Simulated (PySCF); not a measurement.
# 2,2-dimethylpyrrolidine (C₆H₁₃N): runs on many settings, part 3 of 3

PySCF 2.14.0. Atoms count from 0. The steps go on from the part before.

### Step 7. Run by run: spin-spin couplings

Couplings (Hz), each a mean over the pairs like the one named, with basis size and wall time:

```
              run  C5–H17  C4–H15  C3–H13  C0–H7  N6–H19  C0–C1  C1–C3  functions   time
    PBE0/pcSseg-1   148.4   147.4   147.1  137.7   -72.9   51.1   51.9        184   66 s
LC-wPBE/def2-SVPD   161.4   156.9   154.6  146.3   -82.5   76.9   72.7        244  2 min
```

### Step 8. Summary of results

The summary covers parts 1 to 3.

```
                                                                  quantity                                            value
                                               lowest singlet (OLYP/3-21G)                      6.14 eV (202 nm), f = 0.003
                                  brightest single state of those computed                      state 3, 7.27 eV, f = 0.015
                                                            lowest triplet                                          5.88 eV
potential on the surface of density 0.002 e/bohr³, 1st and 99th percentile                               -1.91 V and 1.19 V
                             largest coupling of the table (PBE0/pcSseg-1)  ¹J(C,H) C5–H17, 148.4 Hz (mean over like pairs)
    ¹³C shifts against TMS (LC-wPBE/MINI, means over atoms taken as alike)                 50.2, 46.8, 39.8, 35.1, 30.1 ppm
     ¹H shifts against TMS (LC-wPBE/MINI, means over atoms taken as alike)                2.25, 1.81, 1.58, 1.08, -0.37 ppm
                                     ¹⁵N shifts against NH3 (LC-wPBE/MINI)                                         38.4 ppm
                                  range of J(C5,H17), mean over like pairs                                148.4 to 161.4 Hz
                                             property runs in this session  5, of which 0 failed and 2 gave unsound results
```

**Reading.** A minimal basis gives no usable values, so read them as a test of settings alone. The lowest singlet, at 6.14 eV, is HOMO→LUMO 0.98 and is weak; of the 6 states computed, the strongest absorption comes from state 3 at 7.27 eV. The lowest triplet lies 0.26 eV below the lowest singlet. At OLYP/3-21G, states above −ε(HOMO) (3.84 eV) lie where TDDFT describes them poorly and they hang on the basis; all those computed, the lowest too, are among them. The basis of OLYP/3-21G has no diffuse functions, so Rydberg states are missing and the high states are unreliable. Of the pairs tabulated at PBE0/pcSseg-1, C5–H17 (mean over like pairs) couples most strongly (148.4 Hz; Fermi contact 146.8 Hz). Couplings across rotatable bonds belong to this one conformer; where others are populated, the observed values are averages. At LC-wPBE/MINI: Shielding is most anisotropic at N6 (span 150 ppm, paramagnetic term -30 ppm). The coupling C5–H17, as a mean over pairs of its kind, runs from 148.4 Hz (PBE0/pcSseg-1) to 161.4 Hz (LC-wPBE/def2-SVPD). Couplings from bases without tight functions are rough.

Timing: 5 timed runs behind this (inputs of 20 atoms) took 14 s to 2 min of wall time each (median 35 s), on one thread of Intel Xeon Platinum 8488C. Among them: LC-wPBE/MINI NMR shielding, 14 s; PBE0/pcSseg-1 indirect spin-spin coupling, 66 s; LC-wPBE/def2-SVPD indirect spin-spin coupling, 2 min. The times give a sense of scale, and aren't a controlled comparison. The hosts were shared with other jobs.
